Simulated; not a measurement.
# In2SiS: one candidate of a structure search

The task: take a trial cell of In2SiS to zero force and stress, then test the end with a random kick.

Method: DFT PBE, scalar-relativistic, plane waves, PAW.

## (1) The system as given

It takes space group P4/mmm (No. 123, tetragonal). Conventional cell: a = 4.590 Å, b = 4.590 Å, c = 3.782 Å, α = 90.00°, β = 90.00°, γ = 90.00°. In (site symmetry mmm) is surrounded by 2 Si at 2.29 Å and 4 S at 2.97 Å. Around Si (site symmetry 4/mmm) lie 4 In at 2.29 Å. S (site symmetry 4/mmm) has 8 In at 2.97 Å as nearest neighbours.

As a file:

```
In Si S
1.0
     4.58959    0.00000    0.00000
     0.00000    4.58959    0.00000
     0.00000    0.00000    3.78167
In Si S
2 1 1
Direct
  0.00000 0.50000 0.00000
  0.50000 0.00000 0.00000
  0.00000 0.00000 0.00000
  0.50000 0.50000 0.50000
```

A structure generator made this guess: species swapped into a database cell of CaCuO2 (P4/mmm, No. 123), with S on the Ca sites, Si on the Cu sites and In on the O sites. The dimensions are guesses.

## (2) Probe: one point on a coarse mesh

Input file input.yaml:

```yaml
crystal:
  lattice:
    - [4.5895861, 0.0, 0.0]
    - [0.0, 4.5895861, 0.0]
    - [0.0, 0.0, 3.78166808]
  atoms:
    - { symbol: In, position: [0.0, 0.5, 0.0] }
    - { symbol: In, position: [0.5, 0.0, 0.0] }
    - { symbol: Si, position: [0.0, 0.0, 0.0] }
    - { symbol: S, position: [0.5, 0.5, 0.5] }
basis:
  ecutwfc: 420
kpoints:
  mp_grid: { grid: [4, 4, 4] }
hamiltonian:
  xc: pbe
scf:
  occupations: { method: gaussian, width: 0.1 }
  lower_state_search: "off"
output:
  forces: true
  stress: true
  eigenvalues: true
```

Run with:

```bash
dft run input.yaml --threads 1 --pin off --max-ram 2560MiB --backend cpu --events-out ev --progress --plain --runs-dir out
```

Output (excerpt; [...] marks lines left out):

```text
Warning: RAYON_NUM_THREADS=1 ignored (pool sized by the plan → 1); use --threads N
[...]
Pseudopotentials: kind: paw
Pseudopotential: In, paw, valence charge 13, recommended cutoff 420 eV (normal), In.paw
Pseudopotential: Si, paw, valence charge 4, recommended cutoff 420 eV (normal), Si.paw
Pseudopotential: S, paw, valence charge 6, recommended cutoff 420 eV (normal), S.paw
Functional definition: PBE
[...]
Crystal: 4 atoms, lattice volume = 79.658 Å³
Basis set: ecut = 420 eV, 1565 PW (Γ), exchange–correlation on 64×64×54 points (8 copies of the dense FFT grid, shifted against one another)
Bands: 22, of which v1, the nominal top of the filled ones, is band 18 counted from 1 (17 counted from 0)
Symmetry: 16 space group operations
[...]
SCF converged after 7 iterations
Free energy (F): -12730.731640 eV
[...]
E sigma→0 (E₀):  -12730.726527 eV
Entropy (-TS):   -0.010225 eV (-2.556 meV/atom)
Fermi energy:    10.238372 eV
[...]
--- Forces (eV/Å), atoms counted from 1 ---
  atom   1  In     0.00000000     0.00000000     0.00000000
  atom   2  In    -0.00000000    -0.00000000    -0.00000000
  atom   3  Si     0.00000000     0.00000000     0.00000000
  atom   4  S     -0.00000000    -0.00000000    -0.00000000
[...]
--- Stress (GPa, compression-positive) ---
       38.401330      -0.000000      -0.000000
       -0.000000      38.401330      -0.000000
       -0.000000      -0.000000      -1.407120
  P = ⅓ Tr σ = 25.1318 GPa (251.318 kbar)
--- Band table (eV; the first three rows and the last of 18) ---
[... band rows left out ...]
[...]
```

Wall time 1.8 s (1 thread of Arm Neoverse V2, shared host); peak memory 0.33 GiB.

Read-out: pressure 25.1 GPa, largest force 0.00 eV/Å, gap on this mesh none (metal). A cheap, loose relaxation comes first.

## (3) Coarse relaxation

input.yaml, as its differences from that of step 2:

```diff
@@ -23 +23,6 @@
   eigenvalues: true
+relax:
+  adjacent_minimum: "off"
+  f_tol: 0.04
+  max_steps: 70
+  cell: { stress_tol: 0.4 }
```

Run with:

```bash
dft run input.yaml --threads 1 --pin off --max-ram 2560MiB --backend cpu --events-out ev --progress --plain --runs-dir out
```

Output:

```text
Warning: RAYON_NUM_THREADS=1 ignored (pool sized by the plan → 1); use --threads N
Engine: dft, aarch64-unknown-linux-gnu
[... 5 set-up lines as earlier in the session ...]
  parameter kappa = 0.804
  parameter beta = 0.06672455060314922
  exchange = pbe_x(kappa = kappa, mu = beta*pi^2/3)
  correlation = pbe_c(beta = beta)
Crystal: 4 atoms, lattice volume = 79.658 Å³
Basis set: ecut = 420 eV, 1565 PW (Γ), exchange–correlation on 64×64×54 points (8 copies of the dense FFT grid, shifted against one another)
Bands: 22, of which v1, the nominal top of the filled ones, is band 18 counted from 1 (17 counted from 0)
[... 1 set-up line as earlier in the session ...]
Space group: P4/mmm (ITA 123), of the structure as read, at distance tolerance 4.3e-5 Å
k-points: 18 of 64
Non-local potential: In, projectors of the file, l = 0: 2, l = 1: 2, l = 2: 2, l = 3: 2
Non-local potential: Si, projectors of the file, l = 0: 2, l = 1: 2, l = 2: 2
Non-local potential: S, projectors of the file, l = 0: 2, l = 1: 2, l = 2: 2
PAW form: soft (Blöchl's): semilocal exchange-correlation on the pseudo side does not see the compensation charge
PAW one-centre angular grid: In, 590 points (default); XC on 64 Gauss nodes
PAW one-centre angular grid: Si, 110 points (default); XC on 64 Gauss nodes
PAW one-centre angular grid: S, 110 points (default); XC on 64 Gauss nodes
Initial density: superposition of atomic densities (neutral atoms: chi_scale 0, normalization atom), corrected by the library's trained network
Initial wavefunctions: pseudopotential atomic-orbital guess
Functional: x = pbe(κ = 0.804, μ = 0.2195149727645171), c = pbe(β = 0.06672455060314922)
SCF iter   1: F=—  HF=-12730.736749 eV  |F-HF|=—  |Δ(HF+E_count)|=         —  Δρ=3.83e-3  dr2=2.54e-2  ethr=1.77e-3  ⟨swp⟩=6.3  Hψ=1983  notcnv=0
preconditioner: auto → Resta (q_TF=auto, 2.390 Å⁻¹)  ε∞=4.4  [insulator: Δε(μ)=0.096 eV  Ē_g=13.443 eV  σ=0.100 eV  W_gap=0.50  n_scr=18 (ndim 8)  ℏωp=25.0 eV  f_vac=0.000  D(μ)=1.71/eV (n_scr^D=10)  ε∞_Penn≈4.4]
SCF iter   2: F=—  HF=-12730.732485 eV  |F-HF|=—  |Δ(HF+E_count)|=   4.26e-3  Δρ=1.70e-3  dr2=4.09e-3  ethr=7.04e-5  ⟨swp⟩=1.5  Hψ=666  notcnv=0
preconditioner: auto → Kerker (q_TF=auto, 2.390 Å⁻¹)  [metal: Δε(μ)=0.080 eV  Ē_g=13.456 eV  σ=0.100 eV  W_gap=0.43  n_scr=18 (ndim 8)  ℏωp=25.0 eV  f_vac=0.000  D(μ)=1.87/eV (n_scr^D=10)]
SCF iter   3: F=—  HF=-12730.731679 eV  |F-HF|=—  |Δ(HF+E_count)|=   8.07e-4  Δρ=6.16e-4  dr2=5.99e-4  ethr=1.14e-5  ⟨swp⟩=2.7  Hψ=613  notcnv=0
SCF iter   4: F=—  HF=-12730.731565 eV  |F-HF|=—  |Δ(HF+E_count)|=   1.14e-4  Δρ=1.58e-4  dr2=3.59e-5  ethr=1.66e-6  ⟨swp⟩=2.1  Hψ=511  notcnv=0
SCF iter   5: F=—  HF=-12730.731639 eV  |F-HF|=—  |Δ(HF+E_count)|=   7.43e-5  Δρ=4.20e-5  dr2=2.21e-6  ethr=9.97e-8  ⟨swp⟩=2.0  Hψ=517  notcnv=0
SCF iter   6: F=—  HF=-12730.731640 eV  |F-HF|=—  |Δ(HF+E_count)|=   5.84e-7  Δρ=1.55e-5  dr2=1.75e-7  ethr=6.13e-9  ⟨swp⟩=3.0  Hψ=729  notcnv=0
SCF iter   7: F=-12730.731640 eV  HF=-12730.731640 eV  |F-HF|=4.42e-9  |Δ(HF+E_count)|=   6.53e-8  Δρ=3.86e-6  dr2=1.30e-8  ethr=2.78e-10  ⟨swp⟩=5.7  Hψ=1668  notcnv=0
SCF 1 converged in 7 iterations: F = -12730.731640 eV  dr2 = 1.30e-8
relax step   1: F+E_penalty+E_count = -12730.73163991 eV  Δ(F+E_penalty+E_count) = +0.000e0 eV  max|allowed force component| = 3.377e-29 eV/Å  Δτ_max = 0.0000 Å  P = +25.132 GPa  Ω = 79.658 Å³  (7 SCF iters, dr2 threshold 1.00e-7 eV, accepted)
Crystal: 4 atoms, lattice volume = 87.192 Å³
Basis set: ecut = 420 eV, 1673 PW (Γ), exchange–correlation on 64×64×54 points (8 copies of the dense FFT grid, shifted against one another)
Initial density: handed on by an earlier stage of this run
Initial wavefunctions: those handed on with the density
iter 1 solved again at ethr=3.59e-4 eV; its pass at ethr=3.10e-3 eV (dr2=1.29e-1 eV) is discarded
SCF iter   1: F=—  HF=-12732.141828 eV  |F-HF|=—  |Δ(HF+E_count)|=         —  Δρ=7.51e-3  dr2=1.29e-1  ethr=3.59e-4  ⟨swp⟩=1.0  Hψ=2597  notcnv=0
preconditioner: auto → Resta (q_TF=auto, 2.354 Å⁻¹)  ε∞=4.3  [insulator: Δε(μ)=0.182 eV  Ē_g=13.127 eV  σ=0.100 eV  W_gap=0.74  n_scr=18 (ndim 8)  ℏωp=23.9 eV  f_vac=0.000  D(μ)=1.32/eV (n_scr^D=4)  ε∞_Penn≈4.3]
SCF iter   2: F=—  HF=-12732.107613 eV  |F-HF|=—  |Δ(HF+E_count)|=   3.42e-2  Δρ=3.30e-3  dr2=1.77e-2  ethr=3.58e-4  ⟨swp⟩=2.1  Hψ=526  notcnv=0
SCF iter   3: F=—  HF=-12732.102190 eV  |F-HF|=—  |Δ(HF+E_count)|=   5.42e-3  Δρ=9.10e-4  dr2=1.18e-3  ethr=4.92e-5  ⟨swp⟩=2.0  Hψ=548  notcnv=0
SCF iter   4: F=—  HF=-12732.101974 eV  |F-HF|=—  |Δ(HF+E_count)|=   2.16e-4  Δρ=2.69e-4  dr2=8.36e-5  ethr=3.27e-6  ⟨swp⟩=2.0  Hψ=552  notcnv=0
SCF iter   5: F=—  HF=-12732.102062 eV  |F-HF|=—  |Δ(HF+E_count)|=   8.85e-5  Δρ=7.12e-5  dr2=4.60e-6  ethr=2.32e-7  ⟨swp⟩=2.0  Hψ=538  notcnv=0
SCF iter   6: F=-12732.102064 eV  HF=-12732.102064 eV  |F-HF|=2.55e-9  |Δ(HF+E_count)|=   1.27e-6  Δρ=2.34e-5  dr2=3.70e-7  ethr=1.11e-9  ⟨swp⟩=7.2  Hψ=1982  notcnv=0
SCF 2 converged in 6 iterations: F = -12732.102064 eV  dr2 = 3.70e-7
relax step   2: F+E_penalty+E_count = -12732.10206370 eV  Δ(F+E_penalty+E_count) = -1.370e0 eV  max|allowed force component| = 9.121e-30 eV/Å  Δτ_max = 0.0000 Å  P = +10.702 GPa  Ω = 87.192 Å³  energy of the carried Pulay correction = -2.474e-3 eV  (6 SCF iters, dr2 threshold 4.00e-7 eV, accepted)
Crystal: 4 atoms, lattice volume = 89.921 Å³
Basis set: ecut = 420 eV, 1767 PW (Γ), exchange–correlation on 64×64×54 points (8 copies of the dense FFT grid, shifted against one another)
iter 1 solved again at ethr=2.35e-4 eV; its pass at ethr=3.10e-3 eV (dr2=8.45e-2 eV) is discarded
SCF iter   1: F=—  HF=-12732.710070 eV  |F-HF|=—  |Δ(HF+E_count)|=         —  Δρ=5.80e-3  dr2=8.45e-2  ethr=2.35e-4  ⟨swp⟩=1.0  Hψ=2763  notcnv=0
preconditioner: auto → Resta (q_TF=auto, 2.342 Å⁻¹)  ε∞=4.3  [insulator: Δε(μ)=0.101 eV  Ē_g=12.914 eV  σ=0.100 eV  W_gap=0.51  n_scr=18 (ndim 8)  ℏωp=23.5 eV  f_vac=0.000  D(μ)=1.02/eV (n_scr^D=4)  ε∞_Penn≈4.3]
SCF iter   2: F=—  HF=-12732.689356 eV  |F-HF|=—  |Δ(HF+E_count)|=   2.07e-2  Δρ=2.47e-3  dr2=9.50e-3  ethr=2.35e-4  ⟨swp⟩=2.0  Hψ=502  notcnv=0
preconditioner: auto → Kerker (q_TF=auto, 2.342 Å⁻¹)  [metal: Δε(μ)=0.033 eV  Ē_g=12.864 eV  σ=0.100 eV  W_gap=0.18  n_scr=18 (ndim 8)  ℏωp=23.5 eV  f_vac=0.000  D(μ)=1.52/eV (n_scr^D=4)]
SCF iter   3: F=—  HF=-12732.687048 eV  |F-HF|=—  |Δ(HF+E_count)|=   2.31e-3  Δρ=8.75e-4  dr2=8.89e-4  ethr=2.64e-5  ⟨swp⟩=1.9  Hψ=512  notcnv=0
SCF iter   4: F=—  HF=-12732.686922 eV  |F-HF|=—  |Δ(HF+E_count)|=   1.25e-4  Δρ=2.33e-4  dr2=7.24e-5  ethr=2.47e-6  ⟨swp⟩=2.3  Hψ=587  notcnv=0
SCF iter   5: F=—  HF=-12732.687019 eV  |F-HF|=—  |Δ(HF+E_count)|=   9.61e-5  Δρ=6.61e-5  dr2=5.00e-6  ethr=2.01e-7  ⟨swp⟩=2.1  Hψ=536  notcnv=0
SCF iter   6: F=—  HF=-12732.687020 eV  |F-HF|=—  |Δ(HF+E_count)|=   1.03e-6  Δρ=1.72e-5  dr2=4.32e-7  ethr=1.39e-8  ⟨swp⟩=2.7  Hψ=683  notcnv=0
SCF iter   7: F=-12732.687020 eV  HF=-12732.687020 eV  |F-HF|=1.53e-8  |Δ(HF+E_count)|=   5.46e-8  Δρ=5.91e-6  dr2=3.89e-8  ethr=1.11e-9  ⟨swp⟩=5.3  Hψ=1803  notcnv=0
SCF 3 converged in 7 iterations: F = -12732.687020 eV  dr2 = 3.89e-8
relax step   3: F+E_penalty+E_count = -12732.68701951 eV  Δ(F+E_penalty+E_count) = -5.850e-1 eV  max|allowed force component| = 4.684e-30 eV/Å  Δτ_max = 0.0000 Å  P = +4.418 GPa  Ω = 89.921 Å³  energy of the carried Pulay correction = -3.444e-3 eV  (7 SCF iters, dr2 threshold 4.00e-7 eV, accepted)
Crystal: 4 atoms, lattice volume = 92.130 Å³
Basis set: ecut = 420 eV, 1819 PW (Γ), exchange–correlation on 64×64×54 points (8 copies of the dense FFT grid, shifted against one another)
iter 1 solved again at ethr=6.88e-5 eV; its pass at ethr=3.10e-3 eV (dr2=2.48e-2 eV) is discarded
SCF iter   1: F=—  HF=-12732.819224 eV  |F-HF|=—  |Δ(HF+E_count)|=         —  Δρ=3.03e-3  dr2=2.50e-2  ethr=6.88e-5  ⟨swp⟩=1.3  Hψ=2481  notcnv=0
preconditioner: auto → Resta (q_TF=auto, 2.333 Å⁻¹)  ε∞=4.3  [insulator: Δε(μ)=0.305 eV  Ē_g=12.744 eV  σ=0.100 eV  W_gap=0.75  n_scr=18 (ndim 8)  ℏωp=23.2 eV  f_vac=0.000  D(μ)=1.91/eV (n_scr^D=10)  ε∞_Penn≈4.3]
SCF iter   2: F=—  HF=-12732.813347 eV  |F-HF|=—  |Δ(HF+E_count)|=   5.88e-3  Δρ=1.34e-3  dr2=2.95e-3  ethr=6.88e-5  ⟨swp⟩=2.0  Hψ=470  notcnv=0
SCF iter   3: F=—  HF=-12732.812736 eV  |F-HF|=—  |Δ(HF+E_count)|=   6.10e-4  Δρ=4.99e-4  dr2=3.66e-4  ethr=8.21e-6  ⟨swp⟩=2.0  Hψ=510  notcnv=0
SCF iter   4: F=—  HF=-12732.812876 eV  |F-HF|=—  |Δ(HF+E_count)|=   1.40e-4  Δρ=1.06e-4  dr2=1.10e-5  ethr=1.02e-6  ⟨swp⟩=2.2  Hψ=492  notcnv=0
SCF iter   5: F=—  HF=-12732.812877 eV  |F-HF|=—  |Δ(HF+E_count)|=   7.10e-7  Δρ=2.98e-5  dr2=8.29e-7  ethr=3.07e-8  ⟨swp⟩=2.1  Hψ=701  notcnv=0
SCF iter   6: F=-12732.812877 eV  HF=-12732.812877 eV  |F-HF|=3.01e-8  |Δ(HF+E_count)|=   4.92e-7  Δρ=7.86e-6  dr2=7.29e-8  ethr=1.11e-9  ⟨swp⟩=6.6  Hψ=1851  notcnv=0
SCF 4 converged in 6 iterations: F = -12732.812877 eV  dr2 = 7.29e-8
relax step   4: F+E_penalty+E_count = -12732.81287706 eV  Δ(F+E_penalty+E_count) = -1.259e-1 eV  max|allowed force component| = 4.881e-30 eV/Å  Δτ_max = 0.0000 Å  P = +1.171 GPa  Ω = 92.130 Å³  energy of the carried Pulay correction = -4.174e-3 eV  (6 SCF iters, dr2 threshold 4.00e-7 eV, accepted)
Crystal: 4 atoms, lattice volume = 93.700 Å³
Basis set: ecut = 420 eV, 1835 PW (Γ), exchange–correlation on 64×64×54 points (8 copies of the dense FFT grid, shifted against one another)
iter 1 solved again at ethr=8.73e-6 eV; its pass at ethr=3.10e-3 eV (dr2=3.14e-3 eV) is discarded
SCF iter   1: F=—  HF=-12732.821741 eV  |F-HF|=—  |Δ(HF+E_count)|=         —  Δρ=1.09e-3  dr2=3.19e-3  ethr=8.73e-6  ⟨swp⟩=1.5  Hψ=2401  notcnv=0
preconditioner: auto → Resta (q_TF=auto, 2.326 Å⁻¹)  ε∞=4.3  [insulator: Δε(μ)=0.249 eV  Ē_g=12.646 eV  σ=0.100 eV  W_gap=0.61  n_scr=18 (ndim 8)  ℏωp=23.0 eV  f_vac=0.000  D(μ)=1.90/eV (n_scr^D=10)  ε∞_Penn≈4.3]
SCF iter   2: F=—  HF=-12732.821110 eV  |F-HF|=—  |Δ(HF+E_count)|=   6.30e-4  Δρ=5.85e-4  dr2=7.57e-4  ethr=8.73e-6  ⟨swp⟩=1.6  Hψ=411  notcnv=0
SCF iter   3: F=—  HF=-12732.820937 eV  |F-HF|=—  |Δ(HF+E_count)|=   1.74e-4  Δρ=7.76e-5  dr2=6.01e-6  ethr=2.10e-6  ⟨swp⟩=2.0  Hψ=509  notcnv=0
SCF iter   4: F=—  HF=-12732.821141 eV  |F-HF|=—  |Δ(HF+E_count)|=   2.04e-4  Δρ=2.59e-5  dr2=6.35e-7  ethr=1.67e-8  ⟨swp⟩=2.0  Hψ=721  notcnv=0
iter 5 did not close the SCF: its close was put off for the readings that it lacked (scf_convergence_deferred on its scf_iter line)
SCF iter   5: F=-12732.821141 eV  HF=-12732.821141 eV  |F-HF|=1.95e-8  |Δ(HF+E_count)|=   2.53e-8  Δρ=6.69e-6  dr2=4.91e-8  ethr=1.76e-9  ⟨swp⟩=2.0  Hψ=692  notcnv=0
SCF iter   6: F=-12732.821141 eV  HF=-12732.821141 eV  |F-HF|=5.58e-10  |Δ(HF+E_count)|=   2.70e-8  Δρ=1.64e-6  dr2=2.35e-9  ethr=1.37e-10  ⟨swp⟩=2.2  Hψ=1355  notcnv=0
SCF 5 converged in 6 iterations: F = -12732.821141 eV  dr2 = 2.35e-9
relax step   5: F+E_penalty+E_count = -12732.82114113 eV  Δ(F+E_penalty+E_count) = -8.264e-3 eV  max|allowed force component| = 4.881e-30 eV/Å  Δτ_max = 0.0000 Å  P = -0.116 GPa  Ω = 93.700 Å³  energy of the carried Pulay correction = -4.638e-3 eV  (6 SCF iters, dr2 threshold 4.00e-7 eV, accepted)
Basis set: ecut = 420 eV, 1835 PW (Γ), exchange–correlation on 72×72×48 points (8 copies of the dense FFT grid, shifted against one another)
Initial wavefunctions: pseudopotential atomic-orbital guess (no wavefunctions were taken with the density)
iter 1 solved again at ethr=2.21e-7 eV; its pass at ethr=3.10e-3 eV (dr2=7.95e-5 eV) is discarded
SCF iter   1: F=—  HF=-12732.831247 eV  |F-HF|=—  |Δ(HF+E_count)|=         —  Δρ=2.41e-4  dr2=9.54e-6  ethr=2.21e-7  ⟨swp⟩=3.2  Hψ=3030  notcnv=0
preconditioner: auto → Resta (q_TF=auto, 2.326 Å⁻¹)  ε∞=4.3  [insulator: Δε(μ)=0.227 eV  Ē_g=12.635 eV  σ=0.100 eV  W_gap=0.55  n_scr=18 (ndim 8)  ℏωp=23.0 eV  f_vac=0.000  D(μ)=1.91/eV (n_scr^D=10)  ε∞_Penn≈4.3]
SCF iter   2: F=—  HF=-12732.831405 eV  |F-HF|=—  |Δ(HF+E_count)|=   1.58e-4  Δρ=1.23e-4  dr2=2.17e-6  ethr=2.65e-8  ⟨swp⟩=2.1  Hψ=697  notcnv=0
SCF iter   3: F=—  HF=-12732.831424 eV  |F-HF|=—  |Δ(HF+E_count)|=   1.88e-5  Δρ=1.83e-5  dr2=4.99e-8  ethr=6.03e-9  ⟨swp⟩=3.0  Hψ=755  notcnv=0
iter 4 did not close the SCF: its close was put off for the readings that it lacked (scf_convergence_deferred on its scf_iter line)
SCF iter   4: F=-12732.831424 eV  HF=-12732.831424 eV  |F-HF|=3.91e-10  |Δ(HF+E_count)|=   3.11e-7  Δρ=1.43e-6  dr2=1.39e-9  ethr=1.38e-10  ⟨swp⟩=2.9  Hψ=745  notcnv=0
iter 5 did not close the SCF: its close was put off for the readings that it lacked (scf_convergence_deferred on its scf_iter line)
SCF iter   5: F=-12732.831424 eV  HF=-12732.831424 eV  |F-HF|=3.64e-12  |Δ(HF+E_count)|=  8.53e-10  Δρ=1.68e-7  dr2=2.94e-11  ethr=3.85e-12  ⟨swp⟩=2.0  Hψ=522  notcnv=0
SCF iter   6: F=-12732.831424 eV  HF=-12732.831424 eV  |F-HF|=0.00e0  |Δ(HF+E_count)|=  7.28e-12  Δρ=4.24e-8  dr2=2.06e-12  ethr=1.00e-12  ⟨swp⟩=2.0  Hψ=996  notcnv=0
SCF 6 converged in 6 iterations: F = -12732.831424 eV  dr2 = 2.06e-12
relax step   6: F+E_penalty+E_count = -12732.83142428 eV  Δ(F+E_penalty+E_count) = -1.028e-2 eV  max|allowed force component| = 4.684e-30 eV/Å  Δτ_max = 0.0000 Å  P = +0.046 GPa  Ω = 93.700 Å³  stress off target by 2.79e-1 GPa  SCF on the basis re-selected at this cell (its energy is not comparable with the rows above)  (6 SCF iters)
basis re-selected at this cell: Δ(F+E_penalty+E_count) = -1.028e-2 eV, ΔP = +0.162 GPa vs the last step (what re-selecting the basis moved, of the pressure what is left beyond the Pulay correction that the steps carried, after the strain that the cell walked since its last selection, with what the two solves' SCF thresholds leave and, on support functions, any second-order correction that the steps lacked; it is no measure of the basis error at this ecutwfc). The dense FFT grid was sized anew with the basis: this SCF ran on 36×36×24 points, the steps before it on 32×32×27, so part of this shift can come from that change (see relax.cell in the input reference). This SCF's stress stands 2.79e-1 GPa from its target on what of the cell is left free (relax.cell.stress_tol is 4.00e-1 GPa) and its largest allowed force component is 4.68e-30 eV/Å (relax.f_tol is 4.00e-2 eV/Å): within both
SCF converged after 6 iterations
Free energy (F): -12732.831424 eV
Harris-Foulkes:  -12732.831424 eV  (|F-HF|=0.00e0)
Internal energy: -12732.821887 eV  (E = F + TS)
E sigma→0 (E₀):  -12732.826655 eV
Entropy (-TS):   -0.009538 eV (-2.384 meV/atom)
Fermi energy:    7.826739 eV
--- Per-component energies (eV) ---
  E_band       = -74.697500
  E_kinetic    = 626.268208
  E_local      = -2571.149270  (includes V_loc(G=0)·N_el)
  E_nonlocal   = 788.192300
  E_hartree    = 1010.596244
  E_xc         = -581.983448
  E_vxc        = -331.204342  (∫ρ·V_xc dr)
  E_paw        = -9418.917172  (= ΣΔE_a)
  E_vpaw       = -607.996907  (= ΣTr[D̂ρ^β])
  E_aug_tail   = 0.000059  (compensation charges beyond the density's cutoff)
  E_ewald      = -2585.828806
  E_smearing   = -0.009538  (= −TS)
  E_closure    = -0.000000  (closes the sum)
  Σ components = -12732.831424   (vs F -12732.831424, Δ=0.00e0)
--- Forces (eV/Å), atoms counted from 1 ---
  atom   1  In    -0.00000000    -0.00000000     0.00000000
  atom   2  In     0.00000000     0.00000000     0.00000000
  atom   3  Si    -0.00000000    -0.00000000     0.00000000
  atom   4  S      0.00000000     0.00000000     0.00000000
  max |Σ_I F_I| component: 7.10e-30 eV/Å
--- Stress (GPa, compression-positive) ---
        0.208700      -0.000000       0.000000
       -0.000000       0.208700       0.000000
        0.000000       0.000000      -0.279031
  P = ⅓ Tr σ = 0.0461 GPa (0.461 kbar)
--- Band table (eV; the first three rows and the last of 18) ---
  k-point 0: bands = ["-6.8151", "-6.5626", "-6.5613", "-6.5386", "-6.4171", "-6.4058", "-6.4058", "-6.3595", "-6.3595", "-6.2965", "-4.4087", "-0.4689", "3.7421", "3.7421", "3.9669", "6.6080", "6.6080", "7.0075", "7.3805", "10.4843", "12.9120", "13.4854"]
  k-point 1: bands = ["-6.7707", "-6.5312", "-6.4875", "-6.4845", "-6.4543", "-6.4543", "-6.3996", "-6.3996", "-6.3798", "-6.2940", "-4.0070", "-0.2590", "4.4052", "4.4052", "4.6966", "5.2801", "6.7656", "6.7656", "7.2058", "8.6802", "11.8572", "12.6800"]
  k-point 2: bands = ["-6.7309", "-6.5238", "-6.5027", "-6.5027", "-6.4549", "-6.4381", "-6.4381", "-6.4029", "-6.3003", "-6.2915", "-3.4905", "-0.1292", "4.7662", "5.0075", "5.7298", "5.7298", "6.2259", "6.2544", "6.2544", "8.5963", "10.2535", "11.0367"]
  k-point 17: bands = ["-6.6003", "-6.5708", "-6.5708", "-6.5256", "-6.4358", "-6.4281", "-6.4281", "-6.4197", "-6.3043", "-6.3043", "-3.1569", "0.7310", "3.3992", "3.3992", "3.8150", "4.7161", "4.7161", "6.1889", "10.5678", "10.5678", "12.2707", "12.7114"]
--- Relaxed structure (5 steps of the walk, 5 accepted, 1 SCFs on fresh bases) ---
  F+E_penalty+E_count = -12732.83142428 eV   max|allowed force component| = 4.684e-30 eV/Å   (the final SCF, on the basis selected at the relaxed cell)
  cell:  # Å, volume = 93.6999 Å³
    - [5.188763933578742, -6.59633002220117e-34, -3.659278339329008e-33]
    - [-2.3030981950994353e-33, 5.188763933578742, 2.1185293501959964e-34]
    - [-2.6765847845184677e-33, 1.745598545406816e-34, 3.480256313313611]
  atoms:
    - { symbol: In, position: [-3.936954982548364e-34, 0.5, -8.967738919387958e-37] }
    - { symbol: In, position: [0.5, 2.4782372725410804e-35, -2.999607645480469e-37] }
    - { symbol: Si, position: [-2.0883682382023007e-34, -2.1606458899500367e-35, -2.937439611376633e-37] }
    - { symbol: S, position: [0.5, 0.5, 0.5] }
```

It took 12 s on 1 thread of Arm Neoverse V2, shared host; peak memory 0.36 GiB.

Step by step:

| step | E - E(step 1) (eV/cell) | largest force component (eV/Å) | pressure (GPa) | volume (Å³) |
| --- | --- | --- | --- | --- |
| 1 | 0.0000 | 0.0000 | 25.13 | 79.66 |
| 2 | -1.3704 | 0.0000 | 10.70 | 87.19 |
| 3 | -1.9554 | 0.0000 | 4.42 | 89.92 |
| 4 | -2.0812 | 0.0000 | 1.17 | 92.13 |
| 5 | -2.0895 | 0.0000 | -0.12 | 93.70 |
| 6 | -2.0998 | 0.0000 | 0.05 | 93.70 |

Step 1 is the start. Step 6 repeats the geometry before it on a plane-wave basis chosen anew for that cell, so its energy need not be comparable with the rows above.

|  | before | after | change |
| --- | --- | --- | --- |
| a (Å) | 4.590 | 5.189 | +13.1 % |
| b (Å) | 4.590 | 5.189 | +13.1 % |
| c (Å) | 3.782 | 3.480 | -8.0 % |
| volume (Å³/atom) | 19.91 | 23.42 | +17.6 % |
| shortest distance (Å) | 2.295 | 2.594 | +13.1 % |
| space group (0.01 Å) | P4/mmm | P4/mmm | same |

Forces and stress were held to the start's 16 operations: a distortion of lower symmetry was not tested.

(Continued in part 2 of 4.)
